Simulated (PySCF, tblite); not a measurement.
# C5H11GeN: geometry, infrared bands and NMR shifts

Wanted: the infrared bands and NMR shifts of C5H11GeN (`CC1=C[C@@H]([GeH3])NC1`), by calculation.

Computed with tblite 0.8.0 and PySCF 2.14.0, with density-fitted response routines of our own, on a single molecule in the gas phase. Atoms count from 0, in the outputs and in this text.

## (1) The starting structure

18 atoms, charge 0, multiplicity 1; geometry from: force field or distance geometry start.

Bonds of the start (Å): C0–C1 1.49, C1–C2 1.32, C2–C3 1.47, C3–Ge4 1.96, C3–N5 1.48, N5–C6 1.46, C6–C1 1.48, C0–H7 1.12, C0–H8 1.11, C0–H9 1.12, C2–H10 1.09, C3–H11 1.10, Ge4–H12 1.55, Ge4–H13 1.56, Ge4–H14 1.54, N5–H15 1.03, C6–H16 1.12, C6–H17 1.11.

## (2) Geometry optimisation with GFN2-xTB

Job settings and geometry (Å):

```
{"job": {"kind": "relax", "xc": "GFN2-xTB", "basis": "xTB"}, "charge": 0, "multiplicity": 1}
C     -2.272600     1.042400     0.549100
C     -1.076300     0.327900     0.032600
C      0.076800     0.904600    -0.256200
C      1.052700    -0.092300    -0.728600
Ge     2.582600    -0.128100     0.490600
N      0.366100    -1.402400    -0.680300
C     -0.985100    -1.138400    -0.180200
H     -2.030700     1.569400     1.504600
H     -2.610500     1.788100    -0.200100
H     -3.111300     0.325800     0.739600
H      0.251200     1.973100    -0.180400
H      1.389600     0.142200    -1.749100
H      3.264000     1.265000     0.484100
H      3.593700    -1.207700     0.008900
H      2.096300    -0.448800     1.919900
H      0.297600    -1.771300    -1.642600
H     -1.135000    -1.673500     0.788000
H     -1.757900    -1.469700    -0.911600
```

Started as:

```
$ OMP_NUM_THREADS=1 python probes_run.py task.json out
```

The driver reads the jobs from task.json and runs them one after another.

The log of the run:

```text
step      E/eV     max force
  0    -574.54034    1.027
  1    -574.63458    0.584
  2    -574.67939    0.407
  3    -574.69839    0.326
  4    -574.71192    0.411
  5    -574.72107    0.318
  6    -574.73012    0.234
  7    -574.73634    0.173
  8    -574.74050    0.201
  9    -574.74387    0.184
 10    -574.74676    0.121
 11    -574.74961    0.135
 12    -574.75204    0.110
 13    -574.75368    0.079
 14    -574.75470    0.073
 15    -574.75553    0.079
 16    -574.75648    0.090
 17    -574.75757    0.077
 18    -574.75855    0.076
 19    -574.75930    0.076
 20    -574.76004    0.083
 21    -574.76092    0.091
 22    -574.76174    0.063
 23    -574.76226    0.059
 24    -574.76259    0.059
 25    -574.76299    0.056
 26    -574.76364    0.067
 27    -574.76450    0.079
 28    -574.76527    0.074
 29    -574.76579    0.069
 30    -574.76623    0.056
 31    -574.76671    0.063
 32    -574.76717    0.049
 33    -574.76750    0.047
 34    -574.76777    0.048
 35    -574.76813    0.055
 36    -574.76866    0.071
 37    -574.76933    0.070
 38    -574.76996    0.049
 39    -574.77045    0.052
 40    -574.77081    0.041
 41    -574.77109    0.034
 42    -574.77133    0.040
 43    -574.77158    0.042
 44    -574.77187    0.043
 45    -574.77219    0.042
 46    -574.77247    0.037
 47    -574.77268    0.031
 48    -574.77283    0.030
 49    -574.77298    0.034
 50    -574.77312    0.035
 51    -574.77326    0.029
 52    -574.77345    0.039
 53    -574.77376    0.048
 54    -574.77430    0.075
 55    -574.77519    0.102
 56    -574.77642    0.099
 57    -574.77788    0.098
 58    -574.77962    0.114
 59    -574.78155    0.104
 60    -574.78336    0.129
 61    -574.78223    0.290
 62    -574.78609    0.104
 63    -574.78726    0.099
 64    -574.79012    0.125
 65    -574.79098    0.096
 66    -574.79238    0.081
 67    -574.79285    0.071
 68    -574.79346    0.060
 69    -574.79450    0.052
 70    -574.79489    0.053
 71    -574.79537    0.042
 72    -574.79568    0.041
 73    -574.79606    0.041
 74    -574.79640    0.050
 75    -574.79678    0.058
 76    -574.79725    0.071
 77    -574.79787    0.073
 78    -574.79856    0.069
 79    -574.79914    0.058
 80    -574.79958    0.063
 81    -574.79995    0.056
 82    -574.80038    0.055
 83    -574.80079    0.060
 84    -574.80121    0.078
 85    -574.80165    0.076
 86    -574.80221    0.055
 87    -574.80291    0.070
 88    -574.80376    0.078
 89    -574.80474    0.077
 90    -574.80589    0.090
 91    -574.80727    0.085
 92    -574.80882    0.092
 93    -574.81038    0.106
 94    -574.81179    0.088
 95    -574.81067    0.280
 96    -574.81370    0.059
 97    -574.81439    0.052
 98    -574.81583    0.066
 99    -574.81617    0.041
100    -574.81691    0.041
101    -574.81757    0.046
102    -574.81814    0.047
103    -574.81846    0.052
104    -574.81877    0.034
105    -574.81899    0.086
106    -574.81933    0.048
107    -574.81972    0.044
108    -574.81997    0.044
109    -574.82028    0.047
110    -574.82065    0.039
111    -574.82103    0.044
112    -574.82148    0.047
113    -574.82195    0.047
114    -574.82244    0.050
115    -574.82296    0.052
116    -574.82368    0.069
117    -574.82464    0.080
118    -574.82576    0.068
119    -574.82676    0.068
120    -574.82736    0.107
121    -574.82775    0.117
122    -574.82861    0.074
123    -574.82936    0.065
124    -574.82994    0.069
125    -574.83036    0.079
126    -574.83069    0.054
127    -574.83099    0.045
128    -574.83128    0.039
129    -574.83154    0.028
130    -574.83171    0.042
131    -574.83184    0.030
132    -574.83194    0.029
133    -574.83207    0.024
134    -574.83217    0.020
135    -574.83226    0.021
136    -574.83233    0.016
137    -574.83237    0.015
138    -574.83240    0.010
139    -574.83241    0.009
```

The steps of the relaxation: (not every step is listed)

| step | energy from step 0 (eV) | largest force (eV/Å) |
| --- | --- | --- |
| 0 | 0.0000 | 1.0269 |
| 1 | -0.0942 | 0.5837 |
| 2 | -0.1390 | 0.4067 |
| 3 | -0.1581 | 0.3263 |
| 4 | -0.1716 | 0.4107 |
| 5 | -0.1807 | 0.3183 |
| 6 | -0.1898 | 0.2340 |
| 7 | -0.1960 | 0.1735 |
| 8 | -0.2002 | 0.2008 |
| 20 | -0.2197 | 0.0827 |
| 32 | -0.2268 | 0.0488 |
| 44 | -0.2315 | 0.0429 |
| 56 | -0.2361 | 0.0992 |
| 68 | -0.2531 | 0.0602 |
| 80 | -0.2592 | 0.0633 |
| 92 | -0.2685 | 0.0922 |
| 104 | -0.2784 | 0.0338 |
| 116 | -0.2833 | 0.0687 |
| 128 | -0.2909 | 0.0393 |
| 134 | -0.2918 | 0.0204 |
| 135 | -0.2919 | 0.0206 |
| 136 | -0.2920 | 0.0159 |
| 137 | -0.2920 | 0.0152 |
| 138 | -0.2921 | 0.0102 |
| 139 | -0.2921 | 0.0088 |

Distances of close pairs at the start and the end, largest changes first:

| bond | before (Å) | after (Å) | change (Å) |
| --- | --- | --- | --- |
| Ge4–H13 | 1.556 | 1.493 | -0.063 |
| Ge4–H14 | 1.543 | 1.492 | -0.051 |
| Ge4–H12 | 1.551 | 1.502 | -0.049 |
| C3–Ge4 | 1.957 | 1.999 | +0.043 |
| C0–H9 | 1.119 | 1.091 | -0.029 |
| C0–H7 | 1.118 | 1.090 | -0.027 |
| C1–C6 | 1.484 | 1.511 | +0.027 |
| C0–H8 | 1.110 | 1.087 | -0.023 |

The end geometry stands in the next job.

## (3) Harmonic vibrations with GFN2-xTB

Job settings and geometry (Å):

```
{"job": {"kind": "ir", "xc": "GFN2-xTB", "basis": "xTB"}, "charge": 0, "multiplicity": 1}
C     -2.317662     0.992456     0.519093
C     -1.057573     0.391206     0.007094
C      0.014988     0.985172    -0.499316
C      1.050281    -0.027508    -0.859407
Ge     2.513287    -0.163741     0.496451
N      0.359326    -1.323738    -0.803498
C     -0.824341    -1.101799     0.030344
H     -2.461849     0.726866     1.566695
H     -2.290382     2.075691     0.431078
H     -3.174252     0.613281    -0.039314
H      0.174149     2.040524    -0.635050
H      1.486666     0.146101    -1.846182
H      3.351204     1.076325     0.618114
H      3.422048    -1.297365     0.152766
H      1.956841    -0.432606     1.854744
H      0.066931    -1.589648    -1.738931
H     -0.596234    -1.426290     1.056062
H     -1.682188    -1.678610    -0.322399
```

The log of the run:

```text
mode    cm-1     km/mol
  1      75.0      0.57
  2      99.7      0.01
  3     114.1      0.91
  4     134.4      0.43
  5     182.2      5.89
  6     257.4      5.66
  7     311.3      1.40
  8     408.7      3.94
  9     439.3     22.65
 10     494.8     65.56
 11     591.2      6.83
 12     623.6     37.92
 13     740.2    201.45
 14     757.2    307.55
 15     795.9     15.99
 16     845.2    121.09
 17     864.2     46.70
 18     868.4    115.31
 19     910.4     35.02
 20     951.7     20.89
 21     981.6      3.38
 22     988.2      5.03
 23    1028.0     10.88
 24    1057.2      6.94
 25    1114.6     10.67
 26    1149.4     16.56
 27    1152.0     11.08
 28    1193.5      6.33
 29    1238.2     10.69
 30    1267.5      7.83
 31    1299.3      0.91
 32    1365.0     11.40
 33    1401.6      3.25
 34    1472.0      1.07
 35    1476.2      4.47
 36    1481.7      5.26
 37    1719.6      7.42
 38    1962.4    194.31
 39    2059.7    441.87
 40    2089.1    468.54
 41    2866.4     50.00
 42    2913.6     60.28
 43    2960.0     56.48
 44    2989.6     30.21
 45    3005.4     40.52
 46    3042.7     26.56
 47    3115.7     37.48
 48    3350.2     19.92
```

Which atoms move in the most intense modes:

| cm⁻¹ | km/mol | atoms |
| --- | --- | --- |
| 495 | 65.6 | H12 34 %, H13 30 % |
| 740 | 201.4 | C3 26 %, H13 16 %, H12 14 %, C2 13 % |
| 757 | 307.6 | H13 20 %, H14 19 %, H12 18 %, N5 13 % |
| 845 | 121.1 | H13 36 %, H12 33 % |
| 868 | 115.3 | H14 21 %, H15 21 %, H13 18 % |
| 1962 | 194.3 | H12 68 %, H13 17 %, H14 14 % |
| 2060 | 441.9 | H13 40 %, H12 31 %, H14 28 % |
| 2089 | 468.5 | H14 57 %, H13 41 % |

## (4) Nuclear shieldings: PBE0/pcSseg-1

Same as in step 3 but for these lines:

```diff
@@ -1,2 +1,2 @@
-{"job": {"kind": "ir", "xc": "GFN2-xTB", "basis": "xTB"}, "charge": 0, "multiplicity": 1}
+{"job": {"kind": "nmr", "xc": "PBE0", "basis": "pcSseg-1"}, "charge": 0, "multiplicity": 1}
 C     -2.317662     0.992456     0.519093
```

Method: GIAO PBE0/pcSseg-1 NMR shielding, non-relativistic, gas phase.

The log of the run:

```text
coarse grid: 65632 points
cycle   1  E = -2327.9776641981  dE =  1.990e-01  |g| = 8.951e-01  |ddm| = 3.955e+00
cycle   2  E = -2327.9612682139  dE =  1.640e-02  |g| = 8.870e-01  |ddm| = 1.084e+00
cycle   3  E = -2328.0467807400  dE = -8.551e-02  |g| = 1.028e-01  |ddm| = 6.804e-01
cycle   4  E = -2328.0484425055  dE = -1.662e-03  |g| = 3.773e-02  |ddm| = 1.237e-01
cycle   5  E = -2328.0487456508  dE = -3.031e-04  |g| = 7.031e-03  |ddm| = 3.978e-02
cycle   6  E = -2328.0487558333  dE = -1.018e-05  |g| = 1.859e-03  |ddm| = 9.985e-03
cycle   7  E = -2328.0487565590  dE = -7.257e-07  |g| = 6.966e-04  |ddm| = 2.440e-03
final grid: 139168 points
cycle   8  E = -2328.0487834505  dE =  1.248e-07  |g| = 1.110e-03  |ddm| = 2.635e-03
cycle   9  E = -2328.0487828197  dE =  6.308e-07  |g| = 1.925e-03  |ddm| = 2.899e-03
cycle  10  E = -2328.0487837609  dE = -9.412e-07  |g| = 1.401e-04  |ddm| = 1.841e-03
cycle  11  E = -2328.0487837653  dE = -4.434e-09  |g| = 1.367e-05  |ddm| = 1.143e-04
cycle  12  E = -2328.0487837653  dE = -4.002e-11  |g| = 5.360e-06  |ddm| = 2.060e-05
converged SCF energy = -2328.0487837653

GIAO shielding tensors (ppm)
atom      isotropic    diamagn.    paramagn.     s11        s22        s33       span
  0 C      170.002     244.273     -74.271    154.474    167.638    187.894     33.420
  1 C       39.902     263.848    -223.946    -64.263     47.001    136.968    201.230
  2 C       51.667     253.296    -201.629    -44.853     67.287    132.567    177.419
  3 C      125.297     247.832    -122.534     90.461    131.805    153.626     63.165
  4 Ge    1592.854    2754.349   -1161.495   1501.864   1583.884   1692.814    190.950
  5 N      212.883     319.401    -106.518    157.502    221.671    259.477    101.975
  6 C      125.679     245.282    -119.603     88.966    128.454    159.615     70.649
  7 H       29.945      28.188       1.758     25.742     28.015     36.080     10.338
  8 H       29.442      28.704       0.738     24.609     28.527     35.190     10.581
  9 H       29.946      27.700       2.247     25.561     27.845     36.433     10.871
 10 H       25.774      34.199      -8.425     24.109     25.683     27.529      3.420
 11 H       27.596      31.432      -3.836     24.375     26.446     31.966      7.592
 12 H       28.243      28.969      -0.726     21.339     23.104     40.286     18.948
 13 H       28.170      28.865      -0.695     21.450     22.926     40.135     18.685
 14 H       28.289      28.998      -0.709     21.154     25.094     38.619     17.465
 15 H       30.318      33.477      -3.158     20.426     29.288     41.241     20.814
 16 H       27.836      30.335      -2.499     23.506     27.420     32.582      9.076
 17 H       28.205      30.723      -2.518     23.826     27.415     33.373      9.547
```

Run time: 65 s. Hardware: 1 thread of Arm Neoverse N1, shared host; peak memory 0.92 GiB.

The references, computed at this level on geometries of the same kind, shield at (ppm): 1H TMS 31.72, 13C TMS 186.9, 15N NH3 267.7, 73Ge GeMe4 1331. Their shielding less the atom's gives the shift. The references are single molecules in the gas phase, so shifts against H2O, NH3, PH3, H3PO4 or CFCl3 are not on the usual liquid scales and can be off by tens of ppm. Atoms listed in one row are averaged.

| atoms | environment | σ (ppm) | δ (ppm) |
| --- | --- | --- | --- |
| C1 | fully substituted alkene carbon | 39.9 | 147.0 |
| C2 | alkene CH | 51.7 | 135.3 |
| C3 | allylic sp3 CH bonded to Ge and N | 125.3 | 61.6 |
| C6 | allylic sp3 CH2 bonded to N | 125.7 | 61.2 |
| C0 | allylic methyl carbon | 170.0 | 16.9 |
| H10 | hydrogen on an alkene CH | 25.77 | 5.94 |
| H11 | hydrogen on an allylic sp3 CH bonded to Ge and N | 27.60 | 4.12 |
| H16 | hydrogen on an allylic sp3 CH2 bonded to N | 27.84 | 3.88 |
| H17 | hydrogen on an allylic sp3 CH2 bonded to N | 28.20 | 3.51 |
| H12, H13, H14 | hydrogen on a germanium bonded to C | 28.23 | 3.48 |
| H7, H8, H9 | hydrogen on an allylic methyl carbon | 29.78 | 1.94 |
| H15 | hydrogen on an amine nitrogen | 30.32 | 1.40 |
| Ge4 | germanium bonded to C, 3 H | 1593 | -262 |
| N5 | amine nitrogen | 212.9 | 54.8 |

Charges from the same density, by scheme (e):

| atoms | Mulliken | IAO | Hirshfeld | ESP fit |
| --- | --- | --- | --- | --- |
| C0 | -0.13 | -0.43 | -0.12 | -0.63 |
| C1 | -0.38 | -0.01 | 0.00 | 0.30 |
| C2 | -0.04 | -0.20 | -0.08 | -0.49 |
| C3 | -0.31 | -0.23 | -0.06 | 0.20 |
| Ge4 | 0.33 | 0.46 | 0.28 | 0.20 |
| N5 | -0.45 | -0.42 | -0.17 | -0.74 |
| C6 | 0.07 | -0.16 | -0.03 | 0.02 |

Mayer bond orders: C0–C1 1.08, C1–C2 1.81, C2–C3 1.01, C3–Ge4 0.84, C3–N5 0.97, N5–C6 0.99, C6–C1 1.01.

Ring of atoms C1, C2, C3, N5, C6: NICS(0) -2.8, NICS(1) -2.8, NICS(1)zz -4.9 ppm (means of both faces).

## (5) Summary of results

```
                                                              quantity                                         value
                             strongest single infrared mode (GFN2-xTB)                         2089 cm⁻¹, 469 km/mol
                                          zero-point energy (GFN2-xTB)                                 88.9 kcal/mol
                                13C shifts against TMS (PBE0/pcSseg-1)            147.0, 135.3, 61.6, 61.2, 16.9 ppm
1H shifts against TMS (PBE0/pcSseg-1, means over atoms taken as alike)  5.94, 4.12, 3.88, 3.51, 3.48, 1.94, 1.40 ppm
                             73Ge shifts against GeMe4 (PBE0/pcSseg-1)                                      -262 ppm
                                15N shifts against NH3 (PBE0/pcSseg-1)                                      54.8 ppm
```

In words: Relaxing lowered the energy by 0.292 eV in 139 steps; the close pair that moved most is Ge4–H13, from 1.556 to 1.493 Å. No mode is imaginary among the 48: a minimum at this level. The strongest single mode, at 2089 cm⁻¹, moves mainly H14 and H13. Unscaled tight-binding wavenumbers are off by several per cent, some by more. Its intensities can rank the bands wrongly. H10 (hydrogen on an alkene CH) lies farthest downfield among hydrogen, at 5.94 ppm; olefinic region. Spin-orbit coupling is left out, which matters for shieldings and couplings at and beside the heavy atoms.
